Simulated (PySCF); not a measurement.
# C3H5I: NMR shieldings, spin-spin couplings, relativistic core levels, part 2 of 2

PySCF 2.14.0. Atoms count from 0. The steps go on from the part before.

## (7) Spin-spin couplings: PBE0/pcJ-1 I:dyall-v2z, non-relativistic

What the job is given:

```
{"job": {"kind": "hj", "xc": "PBE0", "basis": {"default": "pcJ-1", "I": "dyall-v2z"}, "rel": "nr", "atoms": [3]}, "charge": 0, "multiplicity": 1}
C     -1.837650     0.063090    -0.178331
C     -0.646389     0.114224    -0.779584
C      0.603797    -0.397607    -0.177020
I      1.994671     1.221958     0.283430
H     -1.952522    -0.356367     0.826321
H     -2.738782     0.438138    -0.669451
H     -0.560651     0.551841    -1.780808
H      0.439200    -0.916061     0.775441
H      1.177683    -1.037348    -0.859311
```

Level: PBE0/pcJ-1 I:dyall-v2z indirect spin-spin coupling, non-relativistic, Gaussian nuclei, gas phase.

What it wrote:

```text
non-relativistic SCF
coarse grid: 35928 points
cycle   1  E = -7037.0814873181  dE = -2.449e+02  |g| = 8.514e+00  |ddm| = 3.378e+00
cycle   2  E = -7037.1948214065  dE = -1.133e-01  |g| = 2.302e+00  |ddm| = 1.056e+00
cycle   3  E = -7037.2585170813  dE = -6.370e-02  |g| = 9.234e-01  |ddm| = 1.155e+00
cycle   4  E = -7037.3062942883  dE = -4.778e-02  |g| = 2.023e-01  |ddm| = 7.353e-01
cycle   5  E = -7037.3147833820  dE = -8.489e-03  |g| = 5.571e-02  |ddm| = 2.432e-01
cycle   6  E = -7037.3155057848  dE = -7.224e-04  |g| = 1.091e-02  |ddm| = 4.360e-02
cycle   7  E = -7037.3155307663  dE = -2.498e-05  |g| = 4.743e-03  |ddm| = 1.394e-02
cycle   8  E = -7037.3155365684  dE = -5.802e-06  |g| = 1.059e-03  |ddm| = 4.839e-03
final grid: 74528 points
cycle   9  E = -7037.3157197221  dE =  2.525e-07  |g| = 1.535e-03  |ddm| = 2.483e-03
cycle  10  E = -7037.3157188218  dE =  9.003e-07  |g| = 2.372e-03  |ddm| = 3.218e-03
cycle  11  E = -7037.3157202788  dE = -1.457e-06  |g| = 2.943e-04  |ddm| = 2.065e-03
cycle  12  E = -7037.3157202999  dE = -2.105e-08  |g| = 6.762e-05  |ddm| = 2.820e-04
cycle  13  E = -7037.3157203008  dE = -9.504e-10  |g| = 1.698e-05  |ddm| = 5.366e-05
converged SCF energy = -7037.3157203008
two-component SCF
cycle   1  E = -7037.3157203008  dE = -7.037e+03  |FDS-SDF| = 1.698e-05
cycle   2  E = -7037.3157203008  dE =  9.095e-12  |FDS-SDF| = 2.039e-05
converged, E = -7037.3157203008

Indirect spin-spin couplings
  i        j     bonds      J/Hz   K/1e19 T2/J   anisotropy/Hz
  3 127I    0  13C    3        6.08       10.00        34.4
  3 127I    1  13C    2       -2.28       -3.74        36.3
  3 127I    2  13C    1      -47.55      -78.12       100.8
  3 127I    4   1H    4       -5.64       -2.33       -15.9
  3 127I    5   1H    4       -2.78       -1.15        -9.7
  3 127I    6   1H    3        5.36        2.21        13.5
  3 127I    7   1H    2       20.16        8.33       -35.0
  3 127I    8   1H    2       20.25        8.37       -42.0
```

It took 82 s on 1 thread of Arm Neoverse V2, shared host; peak memory 0.93 GiB.

## (8) NMR shieldings: PBE0/pcJ-1 I:dyall-v2z, spin-free

Settings changed since step 7:

```diff
@@ -1,2 +1,2 @@
-{"job": {"kind": "hj", "xc": "PBE0", "basis": {"default": "pcJ-1", "I": "dyall-v2z"}, "rel": "nr", "atoms": [3]}, "charge": 0, "multiplicity": 1}
+{"job": {"kind": "hnmr", "xc": "PBE0", "basis": {"default": "pcJ-1", "I": "dyall-v2z"}, "rel": "sf"}, "charge": 0, "multiplicity": 1}
 C     -1.837650     0.063090    -0.178331
```

With the program's defaults for keys left out, this is: PBE0/pcJ-1 I:dyall-v2z GIAO NMR shielding, spin-free X2C, Gaussian nuclei, gas phase.

What it wrote:

```text
spin-free SCF
coarse grid: 35928 points
cycle   1  E = -7232.5260046920  dE = -8.323e-02  |g| = 3.290e-01  |ddm| = 2.461e+00
cycle   2  E = -7232.5273371014  dE = -1.332e-03  |g| = 2.719e-01  |ddm| = 5.385e-01
cycle   3  E = -7232.5426802539  dE = -1.534e-02  |g| = 8.127e-02  |ddm| = 2.823e-01
cycle   4  E = -7232.5436855982  dE = -1.005e-03  |g| = 4.801e-02  |ddm| = 9.170e-02
cycle   5  E = -7232.5442596523  dE = -5.741e-04  |g| = 5.714e-03  |ddm| = 3.858e-02
cycle   6  E = -7232.5442672822  dE = -7.630e-06  |g| = 2.104e-03  |ddm| = 8.512e-03
final grid: 74528 points
cycle   7  E = -7232.5449986774  dE = -3.611e-06  |g| = 4.114e-03  |ddm| = 3.257e-03
cycle   8  E = -7232.5449982239  dE =  4.535e-07  |g| = 2.684e-03  |ddm| = 3.526e-03
cycle   9  E = -7232.5449991788  dE = -9.549e-07  |g| = 1.227e-03  |ddm| = 2.683e-03
cycle  10  E = -7232.5449994602  dE = -2.814e-07  |g| = 5.086e-04  |ddm| = 1.073e-03
cycle  11  E = -7232.5449995211  dE = -6.084e-08  |g| = 4.026e-05  |ddm| = 3.886e-04
cycle  12  E = -7232.5449995214  dE = -3.329e-10  |g| = 4.551e-06  |ddm| = 3.588e-05
converged SCF energy = -7232.5449995214
check of the scalar solution
cycle   1  E = -7232.5449995215  dE = -7.233e+03  |FDS-SDF| = 4.551e-06
cycle   2  E = -7232.5449995215  dE = -3.638e-12  |FDS-SDF| = 5.382e-06
converged, E = -7232.5449995215

Field gradients (au) and densities at the nuclei (bohr^-3)
atom        Vxx        Vyy        Vzz        centre      nuclear mean
  0 C     -0.0851    -0.1980     0.2831        125.903        125.900
  1 C     -0.0409    -0.2323     0.2733        125.891        125.889
  2 C     -0.1642    -0.2250     0.3891        125.819        125.817
  3 I     -5.9019    -6.2533    12.1553     245863.433     238057.324
  4 H     -0.1375    -0.1575     0.2950          0.471          0.471
  5 H     -0.1406    -0.1582     0.2988          0.471          0.471
  6 H     -0.1332    -0.1553     0.2885          0.473          0.473
  7 H     -0.1366    -0.1464     0.2830          0.473          0.473
  8 H     -0.1382    -0.1441     0.2824          0.471          0.471
without picture change
  3 I                           13.2461                    537990.978

Core orbital energies (eV)
atom   shell        mean    spread
  3 I  1s       -33020.319   0.000
  3 I  2s        -5126.253   0.000
  3 I  3s        -1044.952   0.000
  3 I  4s         -187.313   0.000
  3 I  5s          -19.150   0.000
  3 I  2p        -4602.798   0.055
  3 I  3p         -873.812   0.159
  3 I  4p         -132.934   0.398
  3 I  3d         -615.887   0.151
  3 I  4d          -52.634   0.477

Shielding tensors (ppm)
atom      isotropic    diamagn.    paramagn.     s11        s22        s33       span
  0 C        57.22      254.37     -197.15     -56.52      73.77     154.41     210.94
  1 C        36.81      253.90     -217.09     -89.46      46.22     153.68     243.14
  2 C       151.60      247.25      -95.66     122.00     160.79     172.00      50.00
  3 I      3598.59     5559.20    -1960.62    2328.78    2885.52    5581.46    3252.68
  4 H        25.75       30.00       -4.25      21.77      25.01      30.46       8.68
  5 H        25.93       28.68       -2.75      22.94      24.80      30.06       7.12
  6 H        25.16       29.46       -4.30      22.16      23.95      29.38       7.22
  7 H        27.96       29.70       -1.74      21.05      26.31      36.51      15.47
  8 H        27.73       29.20       -1.47      20.29      26.40      36.50      16.21
```

It took 44 s on 1 thread of Arm Neoverse V2, shared host; peak memory 1.2 GiB.

## (9) Spin-spin couplings: PBE0/pcJ-1 I:dyall-v2z, spin-free

Settings changed since step 8:

```diff
@@ -1,2 +1,2 @@
-{"job": {"kind": "hnmr", "xc": "PBE0", "basis": {"default": "pcJ-1", "I": "dyall-v2z"}, "rel": "sf"}, "charge": 0, "multiplicity": 1}
+{"job": {"kind": "hj", "xc": "PBE0", "basis": {"default": "pcJ-1", "I": "dyall-v2z"}, "rel": "sf", "atoms": [3]}, "charge": 0, "multiplicity": 1}
 C     -1.837650     0.063090    -0.178331
```

Level: PBE0/pcJ-1 I:dyall-v2z indirect spin-spin coupling, X2C without spin-orbit coupling, Gaussian nuclei, gas phase.

What it wrote:

```text
spin-free SCF
coarse grid: 35928 points
cycle   1  E = -7232.5260046920  dE = -8.323e-02  |g| = 3.290e-01  |ddm| = 2.461e+00
cycle   2  E = -7232.5273371014  dE = -1.332e-03  |g| = 2.719e-01  |ddm| = 5.385e-01
cycle   3  E = -7232.5426802539  dE = -1.534e-02  |g| = 8.127e-02  |ddm| = 2.823e-01
cycle   4  E = -7232.5436855982  dE = -1.005e-03  |g| = 4.801e-02  |ddm| = 9.170e-02
cycle   5  E = -7232.5442596523  dE = -5.741e-04  |g| = 5.714e-03  |ddm| = 3.858e-02
cycle   6  E = -7232.5442672822  dE = -7.630e-06  |g| = 2.104e-03  |ddm| = 8.512e-03
final grid: 74528 points
cycle   7  E = -7232.5449986774  dE = -3.611e-06  |g| = 4.114e-03  |ddm| = 3.257e-03
cycle   8  E = -7232.5449982239  dE =  4.535e-07  |g| = 2.684e-03  |ddm| = 3.526e-03
cycle   9  E = -7232.5449991788  dE = -9.549e-07  |g| = 1.227e-03  |ddm| = 2.683e-03
cycle  10  E = -7232.5449994602  dE = -2.814e-07  |g| = 5.086e-04  |ddm| = 1.073e-03
cycle  11  E = -7232.5449995211  dE = -6.084e-08  |g| = 4.026e-05  |ddm| = 3.886e-04
cycle  12  E = -7232.5449995214  dE = -3.329e-10  |g| = 4.551e-06  |ddm| = 3.588e-05
converged SCF energy = -7232.5449995214
two-component SCF
cycle   1  E = -7232.5449995211  dE = -7.233e+03  |FDS-SDF| = 4.551e-06
cycle   2  E = -7232.5449995213  dE = -1.237e-10  |FDS-SDF| = 5.382e-06
converged, E = -7232.5449995213

Indirect spin-spin couplings
  i        j     bonds      J/Hz   K/1e19 T2/J   anisotropy/Hz
  3 127I    0  13C    3        3.05        5.01        38.6
  3 127I    1  13C    2        0.14        0.23        38.9
  3 127I    2  13C    1      -82.38     -135.35        96.5
  3 127I    4   1H    4       -4.47       -1.85       -18.0
  3 127I    5   1H    4       -1.31       -0.54       -11.8
  3 127I    6   1H    3        4.30        1.78        16.8
  3 127I    7   1H    2       29.70       12.27       -39.3
  3 127I    8   1H    2       32.81       13.56       -47.7
```

Run time: 1.7 min. Hardware: 1 thread of Arm Neoverse V2, shared host; peak memory 0.99 GiB.

## (10) NMR shieldings: PBE0/pcJ-1 I:dyall-v2z (no two-electron spin-orbit screening), spin–orbit

Settings changed since step 9:

```diff
@@ -1,2 +1,2 @@
-{"job": {"kind": "hj", "xc": "PBE0", "basis": {"default": "pcJ-1", "I": "dyall-v2z"}, "rel": "sf", "atoms": [3]}, "charge": 0, "multiplicity": 1}
+{"job": {"kind": "hnmr", "xc": "PBE0", "basis": {"default": "pcJ-1", "I": "dyall-v2z"}, "rel": "so", "snso": false}, "charge": 0, "multiplicity": 1}
 C     -1.837650     0.063090    -0.178331
```

Method: PBE0/pcJ-1 I:dyall-v2z GIAO NMR shielding, X2C with spin-orbit coupling, one-electron part alone, Gaussian nuclei, gas phase.

What it wrote:

```text
spin-free SCF
coarse grid: 35928 points
cycle   1  E = -7232.5260046920  dE = -8.323e-02  |g| = 3.290e-01  |ddm| = 2.461e+00
cycle   2  E = -7232.5273371014  dE = -1.332e-03  |g| = 2.719e-01  |ddm| = 5.385e-01
cycle   3  E = -7232.5426802539  dE = -1.534e-02  |g| = 8.127e-02  |ddm| = 2.823e-01
cycle   4  E = -7232.5436855982  dE = -1.005e-03  |g| = 4.801e-02  |ddm| = 9.170e-02
cycle   5  E = -7232.5442596523  dE = -5.741e-04  |g| = 5.714e-03  |ddm| = 3.858e-02
cycle   6  E = -7232.5442672822  dE = -7.630e-06  |g| = 2.104e-03  |ddm| = 8.512e-03
final grid: 74528 points
cycle   7  E = -7232.5449986774  dE = -3.611e-06  |g| = 4.114e-03  |ddm| = 3.257e-03
cycle   8  E = -7232.5449982239  dE =  4.535e-07  |g| = 2.684e-03  |ddm| = 3.526e-03
cycle   9  E = -7232.5449991788  dE = -9.549e-07  |g| = 1.227e-03  |ddm| = 2.683e-03
cycle  10  E = -7232.5449994602  dE = -2.814e-07  |g| = 5.086e-04  |ddm| = 1.073e-03
cycle  11  E = -7232.5449995211  dE = -6.084e-08  |g| = 4.026e-05  |ddm| = 3.886e-04
cycle  12  E = -7232.5449995214  dE = -3.329e-10  |g| = 4.551e-06  |ddm| = 3.588e-05
converged SCF energy = -7232.5449995214
two-component SCF
cycle   1  E = -7231.5343543342  dE = -7.232e+03  |FDS-SDF| = 1.265e+02
cycle   2  E = -7233.8868800398  dE = -2.353e+00  |FDS-SDF| = 4.168e-01
cycle   3  E = -7233.8879056503  dE = -1.026e-03  |FDS-SDF| = 1.668e-02
cycle   4  E = -7233.8879900454  dE = -8.440e-05  |FDS-SDF| = 8.907e-03
cycle   5  E = -7233.8880046087  dE = -1.456e-05  |FDS-SDF| = 2.609e-03
cycle   6  E = -7233.8880120577  dE = -7.449e-06  |FDS-SDF| = 1.094e-03
cycle   7  E = -7233.8880129456  dE = -8.879e-07  |FDS-SDF| = 4.912e-04
cycle   8  E = -7233.8880130369  dE = -9.126e-08  |FDS-SDF| = 1.146e-04
cycle   9  E = -7233.8880130402  dE = -3.357e-09  |FDS-SDF| = 4.616e-05
converged, E = -7233.8880130402

Field gradients (au) and densities at the nuclei (bohr^-3)
atom        Vxx        Vyy        Vzz        centre      nuclear mean
  0 C     -0.0840    -0.1973     0.2813        125.902        125.900
  1 C     -0.0415    -0.2323     0.2738        125.891        125.889
  2 C     -0.1603    -0.2207     0.3810        125.819        125.816
  3 I     -5.8440    -6.1917    12.0357     246067.219     238261.268
  4 H     -0.1375    -0.1576     0.2951          0.471          0.471
  5 H     -0.1406    -0.1583     0.2989          0.471          0.471
  6 H     -0.1333    -0.1554     0.2886          0.473          0.473
  7 H     -0.1367    -0.1465     0.2832          0.473          0.473
  8 H     -0.1384    -0.1442     0.2826          0.471          0.471
without picture change
  3 I                           13.0576                    537968.264

Core orbital energies (eV)
atom   shell        mean    spread
  3 I  1s       -33018.310   0.000
  3 I  2s        -5125.790   0.000
  3 I  3s        -1044.817   0.000
  3 I  4s         -187.276   0.000
  3 I  5s          -19.146   0.000
  3 I  2p1/2     -4813.995   0.000
  3 I  2p3/2     -4503.777   0.036
  3 I  3p1/2      -913.890   0.000
  3 I  3p3/2      -854.916   0.104
  3 I  4p1/2      -140.776   0.000
  3 I  4p3/2      -129.235   0.257
  3 I  3d3/2      -624.549   0.104
  3 I  3d5/2      -610.042   0.135
  3 I  4d3/2       -53.926   0.316
  3 I  4d5/2       -51.757   0.421

Shielding tensors (ppm)
atom      isotropic    diamagn.    paramagn.     s11        s22        s33       span
  0 C        59.21      253.45     -194.25     -53.04      75.65     155.01     208.05
  1 C        38.51      252.97     -214.46     -88.25      47.57     156.20     244.46
  2 C       182.45      246.61      -64.16     156.46     169.46     221.42      64.96
  3 I      4972.69     5087.48     -114.79    4042.58    4548.80    6326.70    2284.12
  4 H        25.78       30.01       -4.24      21.65      25.05      30.63       8.97
  5 H        26.09       28.67       -2.59      23.02      24.91      30.33       7.31
  6 H        25.04       29.47       -4.44      22.34      23.39      29.38       7.04
  7 H        27.63       29.80       -2.18      19.98      26.29      36.61      16.64
  8 H        27.34       29.34       -2.00      18.99      26.42      36.60      17.61
```

Wall time 2.5 min (1 thread of Arm Neoverse V2, shared host); peak memory 1.4 GiB.

From this job:

```csv
quantity,value
energy from spin-orbit coupling,-1.3430 Eh
```

## (11) Shieldings side by side

```csv
run,I3,C2,C0,C1,H8,H7,H6,time
"step 3, PBE0/pcJ-1 I:dyall-v2z, spin–orbit",4963.4,181.7,59.2,38.5,27.3,27.6,25.1,2.4 min
"step 6, PBE0/pcJ-1 I:dyall-v2z, non-relativistic",3683.4,155.2,57.3,37.1,27.8,28.0,25.2,34 s
"step 8, PBE0/pcJ-1 I:dyall-v2z, spin-free",3598.6,151.6,57.2,36.8,27.7,28.0,25.2,44 s
"step 10, PBE0/pcJ-1 I:dyall-v2z (no two-electron spin-orbit screening), spin–orbit (one-electron part alone)",4972.7,182.4,59.2,38.5,27.3,27.6,25.0,2.5 min
```

## (12) What came out

The summary covers parts 1 to 2.

| quantity | value |
| --- | --- |
| point group | C1 |
| rotational constants (main isotopes) | 17.56, 1.57, 1.52 GHz |
| energy from spin-orbit coupling (step 3, PBE0/pcJ-1 I:dyall-v2z, spin–orbit) | -1.2353 Eh |
| shieldings (step 3, PBE0/pcJ-1 I:dyall-v2z, spin–orbit) | C0 59.2, C1 38.5, C2 181.7, I3 4963.4 ppm |
| energy from spin-orbit coupling (step 4, PBE0/pcJ-1 I:dyall-v2z, spin–orbit) | -1.2353 Eh |
| largest reduced coupling (step 4, PBE0/pcJ-1 I:dyall-v2z, spin–orbit) | I3–C2: J = -51.6 Hz, K = -85·10¹⁹ T²/J |
| I3 3d5/2 binding energy (step 5, PBE0/pcJ-1 I:dyall-v2z, spin–orbit) | 623.4 eV, 3d3/2 635.2 eV |
| I3 4d5/2 binding energy (step 5, PBE0/pcJ-1 I:dyall-v2z, spin–orbit) | 55.9 eV, 4d3/2 57.6 eV |
| energy from spin-orbit coupling (step 5, PBE0/pcJ-1 I:dyall-v2z, spin–orbit) | -1.2353 Eh |
| shieldings (step 6, PBE0/pcJ-1 I:dyall-v2z, non-relativistic) | C0 57.3, C1 37.1, C2 155.2, I3 3683.4 ppm |
| largest reduced coupling (step 7, PBE0/pcJ-1 I:dyall-v2z, non-relativistic) | I3–C2: J = -47.5 Hz, K = -78·10¹⁹ T²/J |
| shieldings (step 8, PBE0/pcJ-1 I:dyall-v2z, spin-free) | C0 57.2, C1 36.8, C2 151.6, I3 3598.6 ppm |
| largest reduced coupling (step 9, PBE0/pcJ-1 I:dyall-v2z, spin-free) | I3–C2: J = -82.4 Hz, K = -135·10¹⁹ T²/J |
| energy from spin-orbit coupling (step 10, PBE0/pcJ-1 I:dyall-v2z (no two-electron spin-orbit screening), spin–orbit (one-electron part alone)) | -1.3430 Eh |
| shieldings (step 10, PBE0/pcJ-1 I:dyall-v2z (no two-electron spin-orbit screening), spin–orbit (one-electron part alone)) | C0 59.2, C1 38.5, C2 182.4, I3 4972.7 ppm |

Relaxing lowered the energy by 0.111 eV in 5 steps; the close pair that moved most is C2–I3, from 2.222 to 2.184 Å. No frequency check was run at this level, so the end point may be a saddle. In step 3, I3 has the widest tensor, 2316 ppm. Couplings to heavy atoms from non-relativistic runs lack large relativistic terms. I3 moves most between the runs, by 1374 ppm; the labels say what changes from run to run.
